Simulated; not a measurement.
# Na3B4H16: the cost of one run

Program: an electronic-structure code. Level of theory: DFT PBEsol, plane waves, PAW, scalar-relativistic, no spin polarisation. These are calculated values, not measurements.

**1. The system as given**

The cell holds 23 atoms (B4H16Na3): a = 9.730 Å, b = 4.780 Å, c = 6.566 Å, α = 90.00°, β = 90.00°, γ = 90.00°.

Its coordinates follow in the input file.

**2. Run 1**

260 steps of 0.5 fs at constant energy, with velocities drawn for 2400 K.

input.yaml

```yaml
accuracy: low
crystal:
  lattice:
    - [9.729795, 0.0, 0.0]
    - [0.0, 4.77952, 0.0]
    - [0.0, 0.0, 6.565904]
  atoms:
    - { symbol: Na, position: [0.353647, 0.75, 0.583082] }
    - { symbol: Na, position: [0.146353, 0.25, 0.083082] }
    - { symbol: Na, position: [0.646353, 0.25, 0.416918] }
    - { symbol: B, position: [0.361423, 0.25, 0.347366] }
    - { symbol: B, position: [0.861423, 0.25, 0.152634] }
    - { symbol: B, position: [0.638577, 0.75, 0.652634] }
    - { symbol: B, position: [0.138577, 0.75, 0.847366] }
    - { symbol: H, position: [0.290017, 0.459368, 0.322594] }
    - { symbol: H, position: [0.790017, 0.040632, 0.177406] }
    - { symbol: H, position: [0.709983, 0.959368, 0.677406] }
    - { symbol: H, position: [0.209983, 0.540632, 0.822594] }
    - { symbol: H, position: [0.709983, 0.540632, 0.677406] }
    - { symbol: H, position: [0.209983, 0.959368, 0.822594] }
    - { symbol: H, position: [0.290017, 0.040632, 0.322594] }
    - { symbol: H, position: [0.790017, 0.459368, 0.177406] }
    - { symbol: H, position: [0.453391, 0.25, 0.220003] }
    - { symbol: H, position: [0.953391, 0.25, 0.279997] }
    - { symbol: H, position: [0.546609, 0.75, 0.779997] }
    - { symbol: H, position: [0.046609, 0.75, 0.720003] }
    - { symbol: H, position: [0.406575, 0.25, 0.522887] }
    - { symbol: H, position: [0.906575, 0.25, 0.977113] }
    - { symbol: H, position: [0.593425, 0.75, 0.477113] }
    - { symbol: H, position: [0.093425, 0.75, 0.022887] }
basis:
  ecutwfc: 420.0
kpoints:
  mp_grid: { grid: [1, 2, 2] }
hamiltonian:
  xc: pbesol
scf:
  occupations: { method: fermi_dirac, width: 0.05 }
  lower_state_search: "off"
md:
  timestep: 0.5
  n_steps: 260
  ensemble: nve
  temperature: 2400.0
  initial_velocities: maxwell_boltzmann
  seed: 741233
```

Command:

```bash
> dft run input.yaml --threads 1 --pin off --max-ram 3072MiB --backend cpu --events-out ev --progress --plain --runs-dir out
```

What time and memory should one allow on 1 thread of Arm Neoverse V1, shared host?

About 13 min, with a peak of 0.5 GiB.
